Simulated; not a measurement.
**Tl: a trial structure relaxed**

Aim: relax Tl from this start, iodine type (Cmce, No. 64), and see where it ends.

Method: DFT r2SCAN, scalar-relativistic, plane waves, PAW.

## Step 1: Starting point

Symmetry: Cmce, No. 64, orthorhombic system. Conventional cell: a = 6.564 Å, b = 4.339 Å, c = 8.849 Å, α = 90.00°, β = 90.00°, γ = 90.00°. Tl (site symmetry m) has 1 Tl at 2.45 Å as nearest neighbours.

As a file:

```cif
data_structure
_symmetry_space_group_name_H-M 'P 1'
_symmetry_Int_Tables_number 1
_cell_length_a 3.9342
_cell_length_b 3.9342
_cell_length_c 8.8489
_cell_angle_alpha 90.000
_cell_angle_beta 90.000
_cell_angle_gamma 66.923
_cell_volume 126.01
loop_
_atom_site_label
_atom_site_type_symbol
_atom_site_fract_x
_atom_site_fract_y
_atom_site_fract_z
_atom_site_occupancy
Tl1 Tl 0.85000 0.15000 0.11700 1
Tl2 Tl 0.65000 0.35000 0.61700 1
Tl3 Tl 0.15000 0.85000 0.88300 1
Tl4 Tl 0.35000 0.65000 0.38300 1
```

## Step 2: A first look at the start

File input.yaml:

```yaml
crystal:
  lattice:
    - [3.2821500161, -2.1692500796, 0.0]
    - [3.2821500161, 2.1692500796, 0.0]
    - [0.0, 0.0, 8.8489116907]
  atoms:
    - { symbol: Tl, position: [0.85, 0.15, 0.117] }
    - { symbol: Tl, position: [0.65, 0.35, 0.617] }
    - { symbol: Tl, position: [0.15, 0.85, 0.883] }
    - { symbol: Tl, position: [0.35, 0.65, 0.383] }
basis:
  ecutwfc: 500
kpoints:
  mp_grid: { grid: [6, 6, 2] }
hamiltonian:
  xc: r2scan
scf:
  occupations: { method: gaussian, width: 0.1 }
  lower_state_search: "off"
output:
  forces: true
  stress: true
  eigenvalues: true
```

The program printed, shortened:

```text
[...]
SCF converged after 7 iterations
Free energy (F): -45831.840675 eV
[...]
E sigma→0 (E₀):  -45831.832895 eV
Entropy (-TS):   -0.015559 eV (-3.890 meV/atom)
Fermi energy:    9.079595 eV
[...]
--- Forces (eV/Å), atoms counted from 1 ---
  atom   1  Tl     0.00000000     2.68223761     4.06379438
  atom   2  Tl     0.00000000    -2.68223761     4.06379438
  atom   3  Tl     0.00000000    -2.68223761    -4.06379438
  atom   4  Tl     0.00000000     2.68223761    -4.06379438
[...]
--- Stress (GPa, compression-positive) ---
       -3.964657       0.000000       0.000000
        0.000000       6.788656       0.000000
        0.000000       0.000000      23.062816
  P = ⅓ Tr σ = 8.6289 GPa (86.289 kbar)
--- Band table (eV; the first three rows and the last of 26) ---
[...]
```

It took 33 s on 1 thread of an x86-64 CPU, shared host; peak memory 0.8 GiB.

Read-out: pressure 8.6 GPa, largest force 4.87 eV/Å, gap on this mesh none (metal). Stress or forces are large, so a loose relaxation on a coarse mesh comes first.

## Step 3: A loose first relaxation

Edit input.yaml of step 2 so:

```diff
@@ -23 +23,6 @@
   eigenvalues: true
+relax:
+  adjacent_minimum: "off"
+  f_tol: 0.04
+  max_steps: 70
+  cell: { stress_tol: 0.4 }
```

The program printed:

```text
Warning: RAYON_NUM_THREADS=1 ignored (pool sized by the plan → 1); use --threads N
Engine: dft, x86_64-unknown-linux-gnu
Pseudopotentials: kind: paw
Pseudopotential: Tl, paw, valence charge 13, recommended cutoff 500 eV (meta_gga), Tl.paw
Functional definition: r2SCAN
  parameter k0 = 0.174
  parameter k1 = 0.065
  parameter a1 = 4.9479
  exchange = r2scan_x(k0 = k0, k1 = k1, a1 = a1)
  correlation = r2scan_c
Crystal: 4 atoms, lattice volume = 126.005 Å³
Basis set: ecut = 500 eV, 3181 PW (Γ), exchange–correlation on 120×120×288 points (64 copies of the dense FFT grid, shifted against one another)
Bands: 32, of which v1, the nominal top of the filled ones, is band 26 counted from 1 (25 counted from 0)
Symmetry: 8 space group operations
Space group: Cmce (ITA 64), of the structure as read, at distance tolerance 5.0e-5 Å
k-points: 26 of 72
Non-local potential: Tl, projectors of the file, l = 0: 2, l = 1: 2, l = 2: 2, l = 3: 1
PAW form: soft (Blöchl's): semilocal exchange-correlation on the pseudo side does not see the compensation charge
PAW frozen core: Tl, regenerated for the run's functional (the file was generated under x = pbe(κ = 0.804, μ = 0.2195149727645171), c = pbe(β = 0.06672455060314922))
PAW one-centre angular grid: Tl, 590 points (default); XC on 160 Gauss nodes
Initial density: superposition of atomic densities (neutral atoms: chi_scale 0, normalization atom), corrected by the library's trained network
Initial wavefunctions: pseudopotential atomic-orbital guess
Functional: x = r2scan, c = r2scan; τ floored in thin density (d = 2e-4 eV/Å³)
SCF iter   1: F=-45831.803592 eV  HF=-45831.853400 eV  |F-HF|=4.98e-2  |Δ(HF+E_count)|=         —  Δρ=8.37e-3  dr2=8.17e-2  dr2_τ=4.42e-2  ethr=1.77e-3  ⟨swp⟩=7.3  Hψ=4156  notcnv=0
preconditioner: auto → Kerker (q_TF=auto, 2.354 Å⁻¹)  [metal: Δε(μ)=0.062 eV  Ē_g=13.609 eV  σ=0.100 eV  W_gap=0.33  n_scr=32 (ndim 8)  ℏωp=23.9 eV  f_vac=0.000  D(μ)=2.85/eV (n_scr^D=18)]
SCF iter   2: F=-45831.834133 eV  HF=-45831.844078 eV  |F-HF|=9.95e-3  |Δ(HF+E_count)|=   9.32e-3  Δρ=3.48e-3  dr2=1.72e-2  dr2_τ=1.20e-3  ethr=1.57e-4  ⟨swp⟩=2.8  Hψ=1891  notcnv=0  defer=5
SCF iter   3: F=-45831.840429 eV  HF=-45831.840306 eV  |F-HF|=1.23e-4  |Δ(HF+E_count)|=   3.77e-3  Δρ=7.47e-4  dr2=1.40e-3  dr2_τ=1.74e-5  ethr=3.30e-5  ⟨swp⟩=2.1  Hψ=1507  notcnv=0  defer=5
SCF iter   4: F=-45831.840658 eV  HF=-45831.840623 eV  |F-HF|=3.50e-5  |Δ(HF+E_count)|=   3.17e-4  Δρ=2.68e-4  dr2=1.18e-4  dr2_τ=2.64e-6  ethr=2.69e-6  ⟨swp⟩=2.3  Hψ=1512  notcnv=0  defer=5
SCF iter   5: F=-45831.840670 eV  HF=-45831.840666 eV  |F-HF|=3.91e-6  |Δ(HF+E_count)|=   4.28e-5  Δρ=5.89e-5  dr2=5.74e-6  dr2_τ=6.12e-7  ethr=2.27e-7  ⟨swp⟩=3.0  Hψ=1588  notcnv=0  defer=5
SCF iter   6: F=-45831.840675 eV  HF=-45831.840674 eV  |F-HF|=4.80e-7  |Δ(HF+E_count)|=   8.13e-6  Δρ=2.08e-5  dr2=6.46e-7  dr2_τ=1.75e-8  ethr=1.10e-8  ⟨swp⟩=3.0  Hψ=1480  notcnv=0  defer=5
SCF iter   7: F=-45831.840675 eV  HF=-45831.840675 eV  |F-HF|=4.53e-8  |Δ(HF+E_count)|=   5.50e-7  Δρ=5.99e-6  dr2=7.38e-8  dr2_τ=8.22e-10  ethr=1.92e-10  ⟨swp⟩=9.2  Hψ=3964  notcnv=0
SCF 1 converged in 7 iterations: F = -45831.840675 eV  dr2 = 7.38e-8
relax step   1: F+E_penalty+E_count = -45831.84067467 eV  Δ(F+E_penalty+E_count) = +0.000e0 eV  max|allowed force component| = 4.064e0 eV/Å  Δτ_max = 0.0000 Å  P = +8.629 GPa  Ω = 126.005 Å³  (7 SCF iters, dr2 threshold 1.00e-7 eV, accepted)
Crystal: 4 atoms, lattice volume = 128.364 Å³
Basis set: ecut = 500 eV, 3221 PW (Γ), exchange–correlation on 120×120×288 points (64 copies of the dense FFT grid, shifted against one another)
Initial density: handed on by an earlier stage of this run
Initial wavefunctions: those handed on with the density
iter 1 solved again at ethr=4.87e-4 eV; its pass at ethr=3.10e-3 eV (dr2=2.53e-1 eV) is discarded
SCF iter   1: F=-45833.432396 eV  HF=-45831.726890 eV  |F-HF|=1.71e0  |Δ(HF+E_count)|=         —  Δρ=1.35e-2  dr2=2.53e-1  dr2_τ=6.62e0  ethr=4.87e-4  ⟨swp⟩=1.0  Hψ=5036  notcnv=0
preconditioner: auto → Kerker (q_TF=auto, 2.347 Å⁻¹)  [metal: Δε(μ)=0.080 eV  Ē_g=13.299 eV  σ=0.100 eV  W_gap=0.40  n_scr=32 (ndim 8)  ℏωp=23.6 eV  f_vac=0.000  D(μ)=2.70/eV (n_scr^D=18)]
SCF iter   2: F=-45833.757536 eV  HF=-45833.766246 eV  |F-HF|=8.71e-3  |Δ(HF+E_count)|=    2.04e0  Δρ=5.64e-3  dr2=3.33e-2  dr2_τ=5.51e-3  ethr=4.86e-4  ⟨swp⟩=2.8  Hψ=1851  notcnv=0
preconditioner: auto → Resta (q_TF=auto, 2.347 Å⁻¹)  ε∞=4.2  [insulator: Δε(μ)=0.115 eV  Ē_g=13.212 eV  σ=0.100 eV  W_gap=0.58  n_scr=32 (ndim 8)  ℏωp=23.6 eV  f_vac=0.000  D(μ)=1.84/eV (n_scr^D=4)  ε∞_Penn≈4.2]
SCF iter   3: F=-45833.763695 eV  HF=-45833.766236 eV  |F-HF|=2.54e-3  |Δ(HF+E_count)|=   9.66e-6  Δρ=3.52e-3  dr2=1.27e-2  dr2_τ=5.31e-4  ethr=6.40e-5  ⟨swp⟩=1.0  Hψ=1104  notcnv=0  defer=1
SCF iter   4: F=-45833.766925 eV  HF=-45833.766850 eV  |F-HF|=7.46e-5  |Δ(HF+E_count)|=   6.14e-4  Δρ=2.96e-4  dr2=9.01e-5  dr2_τ=6.54e-6  ethr=2.45e-5  ⟨swp⟩=2.1  Hψ=1582  notcnv=0  defer=1
SCF iter   5: F=-45833.766930 eV  HF=-45833.766926 eV  |F-HF|=3.17e-6  |Δ(HF+E_count)|=   7.61e-5  Δρ=7.13e-5  dr2=9.08e-6  dr2_τ=1.09e-6  ethr=1.73e-7  ⟨swp⟩=2.0  Hψ=1483  notcnv=0  defer=1
SCF iter   6: F=-45833.766933 eV  HF=-45833.766932 eV  |F-HF|=6.49e-7  |Δ(HF+E_count)|=   5.64e-6  Δρ=2.29e-5  dr2=7.84e-7  dr2_τ=1.43e-7  ethr=1.75e-8  ⟨swp⟩=2.0  Hψ=1480  notcnv=0  defer=1
SCF iter   7: F=-45833.766933 eV  HF=-45833.766933 eV  |F-HF|=8.51e-9  |Δ(HF+E_count)|=   9.10e-7  Δρ=6.52e-6  dr2=1.11e-7  dr2_τ=2.26e-9  ethr=7.69e-10  ⟨swp⟩=7.6  Hψ=3877  notcnv=0
SCF 2 converged in 7 iterations: F = -45833.766933 eV  dr2 = 1.11e-7
relax step   2: F+E_penalty+E_count = -45833.76693294 eV  Δ(F+E_penalty+E_count) = -1.926e0 eV  max|allowed force component| = 3.742e-1 eV/Å  Δτ_max = 0.1986 Å  P = +1.255 GPa  Ω = 128.364 Å³  energy of the carried Pulay correction = -9.285e-5 eV  (7 SCF iters, dr2 threshold 4.00e-7 eV, accepted)
Crystal: 4 atoms, lattice volume = 122.224 Å³
Basis set: ecut = 500 eV, 3089 PW (Γ), exchange–correlation on 120×120×288 points (64 copies of the dense FFT grid, shifted against one another)
iter 1 solved again at ethr=2.87e-5 eV; its pass at ethr=3.10e-3 eV (dr2=1.49e-2 eV) is discarded
SCF iter   1: F=-45833.979032 eV  HF=-45833.413266 eV  |F-HF|=5.66e-1  |Δ(HF+E_count)|=         —  Δρ=2.81e-3  dr2=1.52e-2  dr2_τ=7.00e-1  ethr=2.87e-5  ⟨swp⟩=1.8  Hψ=5303  notcnv=0
preconditioner: auto → Resta (q_TF=auto, 2.366 Å⁻¹)  ε∞=4.3  [insulator: Δε(μ)=0.133 eV  Ē_g=13.356 eV  σ=0.100 eV  W_gap=0.56  n_scr=32 (ndim 8)  ℏωp=24.2 eV  f_vac=0.000  D(μ)=1.36/eV (n_scr^D=4)  ε∞_Penn≈4.3]
SCF iter   2: F=-45834.010615 eV  HF=-45834.010698 eV  |F-HF|=8.27e-5  |Δ(HF+E_count)|=   5.97e-1  Δρ=1.66e-3  dr2=3.34e-3  dr2_τ=1.62e-4  ethr=2.87e-5  ⟨swp⟩=2.6  Hψ=1797  notcnv=0
SCF iter   3: F=-45834.011235 eV  HF=-45834.011199 eV  |F-HF|=3.60e-5  |Δ(HF+E_count)|=   5.01e-4  Δρ=1.13e-3  dr2=1.39e-3  dr2_τ=3.22e-5  ethr=6.43e-6  ⟨swp⟩=1.2  Hψ=948  notcnv=0
SCF iter   4: F=-45834.011516 eV  HF=-45834.011538 eV  |F-HF|=2.20e-5  |Δ(HF+E_count)|=   3.39e-4  Δρ=1.87e-4  dr2=6.65e-5  dr2_τ=2.08e-6  ethr=2.67e-6  ⟨swp⟩=2.0  Hψ=1612  notcnv=0
SCF iter   5: F=-45834.011529 eV  HF=-45834.011537 eV  |F-HF|=7.77e-6  |Δ(HF+E_count)|=   7.85e-7  Δρ=1.03e-4  dr2=2.11e-5  dr2_τ=6.01e-7  ethr=1.28e-7  ⟨swp⟩=2.1  Hψ=1447  notcnv=0
SCF iter   6: F=-45834.011534 eV  HF=-45834.011536 eV  |F-HF|=2.05e-6  |Δ(HF+E_count)|=   1.11e-6  Δρ=5.85e-5  dr2=6.88e-6  dr2_τ=4.23e-8  ethr=4.06e-8  ⟨swp⟩=1.1  Hψ=856  notcnv=0
SCF iter   7: F=-45834.011536 eV  HF=-45834.011536 eV  |F-HF|=2.27e-7  |Δ(HF+E_count)|=   2.04e-7  Δρ=2.33e-5  dr2=1.06e-6  dr2_τ=1.43e-8  ethr=1.32e-8  ⟨swp⟩=2.2  Hψ=1509  notcnv=0
SCF iter   8: F=-45834.011536 eV  HF=-45834.011536 eV  |F-HF|=4.68e-8  |Δ(HF+E_count)|=   6.24e-8  Δρ=1.02e-5  dr2=2.20e-7  dr2_τ=1.27e-9  ethr=7.69e-10  ⟨swp⟩=4.2  Hψ=2956  notcnv=0
SCF 3 converged in 8 iterations: F = -45834.011536 eV  dr2 = 2.20e-7
relax step   3: F+E_penalty+E_count = -45834.01153589 eV  Δ(F+E_penalty+E_count) = -2.446e-1 eV  max|allowed force component| = 3.039e-1 eV/Å  Δτ_max = 0.0590 Å  P = +1.536 GPa  Ω = 122.224 Å³  energy of the carried Pulay correction = +1.525e-4 eV  (8 SCF iters, dr2 threshold 4.00e-7 eV, accepted)
[... from here on, the SCF cycles and remarks between the steps are left out ...]
relax step   4: F+E_penalty+E_count = -45834.24113892 eV  Δ(F+E_penalty+E_count) = -2.296e-1 eV  max|allowed force component| = 2.185e-1 eV/Å  Δτ_max = 0.1071 Å  P = +1.225 GPa  Ω = 118.285 Å³  energy of the carried Pulay correction = +3.164e-4 eV  (9 SCF iters, dr2 threshold 4.00e-7 eV, accepted)
relax step   5: F+E_penalty+E_count = -45834.35756205 eV  Δ(F+E_penalty+E_count) = -1.164e-1 eV  max|allowed force component| = 1.865e-1 eV/Å  Δτ_max = 0.0940 Å  P = +1.033 GPa  Ω = 116.088 Å³  energy of the carried Pulay correction = +4.101e-4 eV  (10 SCF iters, dr2 threshold 4.00e-7 eV, accepted)
relax step   6: F+E_penalty+E_count = -45834.41654330 eV  Δ(F+E_penalty+E_count) = -5.898e-2 eV  max|allowed force component| = 1.087e-2 eV/Å  Δτ_max = 0.0711 Å  P = +0.048 GPa  Ω = 118.700 Å³  energy of the carried Pulay correction = +2.989e-4 eV  (11 SCF iters, dr2 threshold 4.00e-7 eV, accepted)
relax step   7: F+E_penalty+E_count = -45834.42312477 eV  Δ(F+E_penalty+E_count) = -6.581e-3 eV  max|allowed force component| = 2.350e-2 eV/Å  Δτ_max = 0.0209 Å  P = -0.108 GPa  Ω = 119.846 Å³  energy of the carried Pulay correction = +2.508e-4 eV  (11 SCF iters, dr2 threshold 4.00e-7 eV, accepted)
relax step   8: F+E_penalty+E_count = -45834.43007287 eV  Δ(F+E_penalty+E_count) = -6.948e-3 eV  max|allowed force component| = 2.288e-3 eV/Å  Δτ_max = 0.0072 Å  P = +0.068 GPa  Ω = 119.012 Å³  energy of the carried Pulay correction = +2.857e-4 eV  (8 SCF iters, dr2 threshold 4.00e-7 eV, accepted)
relax step   9: F+E_penalty+E_count = -45834.42606108 eV  Δ(F+E_penalty+E_count) = +4.012e-3 eV  max|allowed force component| = 1.161e-2 eV/Å  Δτ_max = 0.0149 Å  P = -0.118 GPa  Ω = 119.420 Å³  energy of the carried Pulay correction = +2.686e-4 eV  (10 SCF iters, rejected (line search))
relax step  10: F+E_penalty+E_count = -45834.43092352 eV  Δ(F+E_penalty+E_count) = -8.506e-4 eV  max|allowed force component| = 7.833e-4 eV/Å  Δτ_max = 0.0018 Å  P = -0.049 GPa  Ω = 119.356 Å³  energy of the carried Pulay correction = +2.713e-4 eV  (10 SCF iters, accepted)
Basis set: ecut = 500 eV, 3047 PW (Γ), exchange–correlation on 108×108×288 points (64 copies of the dense FFT grid, shifted against one another)
Initial wavefunctions: pseudopotential atomic-orbital guess (no wavefunctions were taken with the density)
iter 1 solved again at ethr=2.42e-9 eV; its pass at ethr=3.10e-3 eV (dr2=1.26e-6 eV) is discarded
SCF iter   1: F=-45834.431496 eV  HF=-45834.431472 eV  |F-HF|=2.41e-5  |Δ(HF+E_count)|=         —  Δρ=7.67e-5  dr2=7.40e-7  dr2_τ=8.60e-6  ethr=2.42e-9  ⟨swp⟩=3.7  Hψ=6287  notcnv=0
preconditioner: auto → Resta (q_TF=auto, 2.375 Å⁻¹)  ε∞=4.3  [insulator: Δε(μ)=0.174 eV  Ē_g=13.451 eV  σ=0.100 eV  W_gap=0.78  n_scr=28 (ndim 8)  ℏωp=24.5 eV  f_vac=0.000  D(μ)=1.23/eV (n_scr^D=4)  ε∞_Penn≈4.3]
SCF iter   2: F=-45834.431496 eV  HF=-45834.431489 eV  |F-HF|=6.30e-6  |Δ(HF+E_count)|=   1.76e-5  Δρ=3.92e-5  dr2=1.84e-7  dr2_τ=3.68e-7  ethr=1.42e-9  ⟨swp⟩=2.0  Hψ=1442  notcnv=0
SCF iter   3: F=-45834.431496 eV  HF=-45834.431496 eV  |F-HF|=2.42e-8  |Δ(HF+E_count)|=   6.37e-6  Δρ=2.90e-6  dr2=2.11e-9  dr2_τ=1.70e-9  ethr=4.92e-12  ⟨swp⟩=4.6  Hψ=4148  notcnv=0
SCF 11 converged in 3 iterations: F = -45834.431496 eV  dr2 = 2.11e-9
relax step  11: F+E_penalty+E_count = -45834.43149562 eV  Δ(F+E_penalty+E_count) = -5.721e-4 eV  max|allowed force component| = 7.834e-4 eV/Å  Δτ_max = 0.0000 Å  P = -0.044 GPa  Ω = 119.356 Å³  stress off target by 7.63e-2 GPa  SCF on the basis re-selected at this cell (its energy is not comparable with the rows above)  (3 SCF iters)
basis re-selected at this cell: Δ(F+E_penalty+E_count) = -5.721e-4 eV, ΔP = +0.005 GPa vs the last step (what re-selecting the basis moved, of the pressure what is left beyond the Pulay correction that the steps carried, after the strain that the cell walked since its last selection, with what the two solves' SCF thresholds leave and, on support functions, any second-order correction that the steps lacked; it is no measure of the basis error at this ecutwfc). The dense FFT grid was sized anew with the basis: this SCF ran on 27×27×72 points, the steps before it on 30×30×72, so part of this shift can come from that change (see relax.cell in the input reference). This SCF's stress stands 7.63e-2 GPa from its target on what of the cell is left free (relax.cell.stress_tol is 4.00e-1 GPa) and its largest allowed force component is 7.83e-4 eV/Å (relax.f_tol is 4.00e-2 eV/Å): within both
SCF converged after 3 iterations
Free energy (F): -45834.431496 eV
Harris-Foulkes:  -45834.431496 eV  (|F-HF|=2.42e-8)
Internal energy: -45834.425326 eV  (E = F + TS)
E sigma→0 (E₀):  -45834.428411 eV
Entropy (-TS):   -0.006170 eV (-1.543 meV/atom)
Fermi energy:    9.780913 eV
--- Per-component energies (eV) ---
  E_band       = -25.410610
  E_kinetic    = 1337.128564
  E_local      = -3614.088081  (includes V_loc(G=0)·N_el)
  E_nonlocal   = 1269.099774
  E_hartree    = 1339.412007
  E_xc         = -874.001854
  E_vxc        = -626.320533  (∫ρ·V_xc dr)
  E_paw        = -40767.087442  (= ΣΔE_a)
  E_vpaw       = -1118.323092  (= ΣTr[D̂ρ^β])
  E_aug_tail   = 0.000073  (compensation charges beyond the density's cutoff)
  E_vtau       = 48.270192  (kinetic-family band-sum trace: ∫τ·v_τ [+ j·A + Jᵃ·Aᵃ] dr)
  E_ewald      = -4529.047410
  E_core_change = 4.159044  (= ΣΔE_core)
  E_smearing   = -0.006170  (= −TS)
  E_closure    = 0.000000  (closes the sum)
  Σ components = -45834.431496   (vs F -45834.431496, Δ=0.00e0)
--- Forces (eV/Å), atoms counted from 1 ---
  atom   1  Tl    -0.00000000    -0.00027075     0.00078344
  atom   2  Tl     0.00000000     0.00027075     0.00078344
  atom   3  Tl     0.00000000     0.00027075    -0.00078344
  atom   4  Tl    -0.00000000    -0.00027075    -0.00078344
  max |Σ_I F_I| component: 1.08e-19 eV/Å
--- Stress (GPa, compression-positive) ---
       -0.038327      -0.000000       0.000000
       -0.000000      -0.076281      -0.000000
        0.000000      -0.000000      -0.016665
  P = ⅓ Tr σ = -0.0438 GPa (-0.438 kbar)
--- Band table (eV; the first three rows and the last of 26) ---
  k-point 0: bands = ["-2.6643", "-2.6218", "-2.6168", "-2.4737", "-2.4733", "-2.3161", "-2.3157", "-2.3049", "-2.2782", "-2.2703", "-2.1931", "-2.1925", "-2.1351", "-2.1349", "-2.0883", "-2.0880", "-1.9997", "-1.9742", "-1.9411", "-1.6959", "-0.3920", "1.5977", "1.6000", "6.5736", "8.4872", "12.8982", "13.9001", "15.1718", "15.1718", "15.5427", "15.5452", "16.1233"]
  k-point 1: bands = ["-2.6089", "-2.6089", "-2.5266", "-2.5266", "-2.4988", "-2.4988", "-2.3359", "-2.3359", "-2.2615", "-2.2615", "-2.2331", "-2.2331", "-2.0601", "-2.0601", "-2.0242", "-2.0242", "-1.9867", "-1.9867", "-1.8506", "-1.8506", "0.0983", "0.0983", "4.0466", "4.0466", "11.5686", "11.5686", "13.6064", "13.6064", "14.4828", "14.4828", "17.7032", "17.7032"]
  k-point 2: bands = ["-2.6068", "-2.5781", "-2.5355", "-2.4590", "-2.4586", "-2.3479", "-2.3476", "-2.3099", "-2.2697", "-2.2392", "-2.2389", "-2.2344", "-2.1607", "-2.1605", "-2.0219", "-2.0181", "-1.9931", "-1.9931", "-1.9877", "-1.7851", "-0.0069", "2.0062", "2.0084", "6.3801", "9.0057", "11.4444", "12.0856", "12.0872", "13.8599", "15.9690", "15.9708", "17.2513"]
  k-point 25: bands = ["-2.6811", "-2.6811", "-2.5699", "-2.5699", "-2.5307", "-2.5307", "-2.5249", "-2.5249", "-2.0216", "-2.0216", "-1.9964", "-1.9964", "-1.9714", "-1.9714", "-1.9600", "-1.9600", "-1.8968", "-1.8968", "-1.8919", "-1.8919", "4.7443", "4.7443", "6.2876", "6.2876", "7.9377", "7.9377", "9.2218", "9.2218", "12.0200", "12.0200", "12.0950", "12.0950"]
--- Relaxed structure (10 steps of the walk, 9 accepted, 1 SCFs on fresh bases) ---
  F+E_penalty+E_count = -45834.43149562 eV   max|allowed force component| = 7.834e-4 eV/Å   (the final SCF, on the basis selected at the relaxed cell)
  cell:  # Å, volume = 119.3562 Å³
    - [2.718271077894299, -2.338184720402041, 0.0]
    - [2.718271077894299, 2.338184720402041, 0.0]
    - [0.0, 0.0, 9.389521838395774]
  atoms:
    - { symbol: Tl, position: [0.7499391500104261, 0.2500608499895739, 0.12497683954507373] }
    - { symbol: Tl, position: [0.750060849989574, 0.24993915001042605, 0.6249768395450737] }
    - { symbol: Tl, position: [0.2500608499895739, 0.7499391500104261, 0.8750231604549263] }
    - { symbol: Tl, position: [0.24993915001042605, 0.750060849989574, 0.37502316045492623] }
```

It took 7.6 min on 1 thread of an x86-64 CPU, shared host; peak memory 0.81 GiB.

Step by step:

```
step  E - E(step 1) (eV/cell)  largest force component (eV/Å)  pressure (GPa)  volume (Å³)
   1                   0.0000                          4.0638            8.63       126.01
   2                  -1.9263                          0.3742            1.25       128.36
   3                  -2.1709                          0.3039            1.54       122.22
   4                  -2.4005                          0.2185            1.22       118.29
   5                  -2.5169                          0.1865            1.03       116.09
   6                  -2.5759                          0.0109            0.05       118.70
   7                  -2.5825                          0.0235           -0.11       119.85
   8                  -2.5894                          0.0023            0.07       119.01
   9                  -2.5854                          0.0116           -0.12       119.42
  10                  -2.5902                          0.0008           -0.05       119.36
  11                  -2.5908                          0.0008           -0.04       119.36
```

Step 1 is the start. Step 11 repeats the geometry before it on a plane-wave basis chosen anew for that cell, so its energy need not be comparable with the rows above. The walk judges its steps with a correction for the finite basis (Pulay term) that this column leaves out, so accepted steps can climb here and lower ones be refused.

Lengths and angles in the start's conventional setting:

|  | before | after | change |
| --- | --- | --- | --- |
| a (Å) | 6.564 | 5.437 | -17.2 % |
| b (Å) | 4.339 | 4.676 | +7.8 % |
| c (Å) | 8.849 | 9.390 | +6.1 % |
| volume (Å³/atom) | 31.50 | 29.84 | -5.3 % |
| shortest distance (Å) | 2.446 | 3.312 | +35.4 % |
| space group (0.01 Å) | Cmce | Fmmm | changed |

The run keeps the 8 symmetry operations of the start, so it could not have lowered the symmetry.

(Part 1 of 2 ends here.)
